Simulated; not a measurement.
# RbMn: a trial structure relaxed

Aim: relax RbMn from this start, hexagonal BN type (P6_3/mmc, No. 194), and see where it ends.

Computed with an electronic-structure code (DFT PBE, scalar-relativistic, plane waves, PAW, unless a step's input says otherwise).

## Step 1: Starting point

It takes space group P6_3/mmc (No. 194, hexagonal). Conventional cell: a = 3.974 Å, b = 3.974 Å, c = 10.572 Å, α = 90.00°, β = 90.00°, γ = 120.00°. Around Rb (site symmetry -6m2) lie 3 Mn at 2.29 Å. Mn (site symmetry -6m2) has 3 Rb at 2.29 Å as nearest neighbours.

As a file:

```
Rb Mn
1.0
     3.97393    0.00000    0.00000
    -1.98697    3.44153    0.00000
     0.00000    0.00000   10.57159
Rb Mn
2 2
Direct
  0.33333 0.66667 0.25000
  0.66667 0.33333 0.75000
  0.33333 0.66667 0.75000
  0.66667 0.33333 0.25000
```

## Step 2: A first look at the start

Contents of input.yaml:

```yaml
crystal:
  lattice:
    - [3.9739337535, 0.0, 0.0]
    - [-1.9869668768, 3.4415275835, 0.0]
    - [0.0, 0.0, 10.5715875468]
  atoms:
    - { symbol: Rb, position: [0.3333333333, 0.6666666667, 0.25] }
    - { symbol: Rb, position: [0.6666666667, 0.3333333333, 0.75] }
    - { symbol: Mn, position: [0.3333333333, 0.6666666667, 0.75], spin: 4.0 }
    - { symbol: Mn, position: [0.6666666667, 0.3333333333, 0.25], spin: 4.0 }
basis:
  ecutwfc: 420
kpoints:
  mp_grid: { grid: [6, 6, 2] }
hamiltonian:
  xc: pbe
scf:
  occupations: { method: gaussian, width: 0.1 }
  lower_state_search: "off"
output:
  forces: true
  stress: true
  eigenvalues: true
  populations: true
magnetization:
  spin_polarized: true
```

Started as:

```sh
$ dft run input.yaml --threads 1 --pin off --max-ram 2560MiB --backend cpu --events-out ev --progress --plain --runs-dir out
```

Output, shortened:

```text
[...]
SCF converged after 14 iterations
an eigenvalue changed by more than its tolerance at an iteration that met the thresholds in force, so the SCF went on 1 time: the last check found none over its tolerance
Magnetization: 6.1031 μB (27.0516 up, 20.9484 down)
Absolute magnetization: 6.6346 μB (∫|ρ↑−ρ↓|, with the PAW one-centre terms)
Spin contamination: 0.2561 ħ² per cell (⟨S²⟩ above its minimum at these occupations)
Per-site moments (μB) at R_I (Å): [(0.0363525047055568, 0.9464200854607739), (0.0363525047055576, 0.9464200854607739), (2.7252615729664296, 0.9464200854607739), (2.7252615729664282, 0.9464200854607739)]
Free energy (F): -14318.175436 eV
[...]
--- Forces (eV/Å), atoms counted from 1 ---
  atom   1  Rb     0.00000000    -0.00000000     0.00000000
  atom   2  Rb    -0.00000000     0.00000000    -0.00000000
  atom   3  Mn    -0.00000000     0.00000000    -0.00000000
  atom   4  Mn     0.00000000    -0.00000000     0.00000000
[...]
--- Stress (GPa, compression-positive) ---
       16.152979       0.000000      -0.000000
        0.000000      16.152979      -0.000000
       -0.000000      -0.000000      -1.365141
  P = ⅓ Tr σ = 10.3136 GPa (103.136 kbar)
--- Band table (eV; the first three rows and the last of 28) ---
[...]
--- Löwdin populations: 4 sites ---
  site symbol       q [e]    m [muB]
     0     Rb      8.3779     0.0066
     1     Rb      8.3779     0.0066
     2     Mn     15.0126     3.1891
     3     Mn     15.0126     3.1891
  spilling = 0.025398 (of n_electrons = 48.000000)
```

Wall time 20 s (1 thread of Intel Xeon Platinum 8259CL at 2.50GHz (Skylake/Cascade Lake), shared host); peak memory 0.49 GiB.

By site:

```
atom  moment in the atom's sphere (μB)  Löwdin electrons
 Rb1                              0.04              8.38
 Rb2                              0.04              8.38
 Mn3                              2.73             15.01
 Mn4                              2.73             15.01
```

The Löwdin counts miss 1.22 of the 48 electrons, which the atomic orbitals do not span, so they are no charges.

From the probe: pressure 10.3 GPa, largest force 0.00 eV/Å, gap on this mesh none (metal). Stress or forces are large, so a loose relaxation on a coarse mesh comes first.

(Part 1 of 4 ends here.)
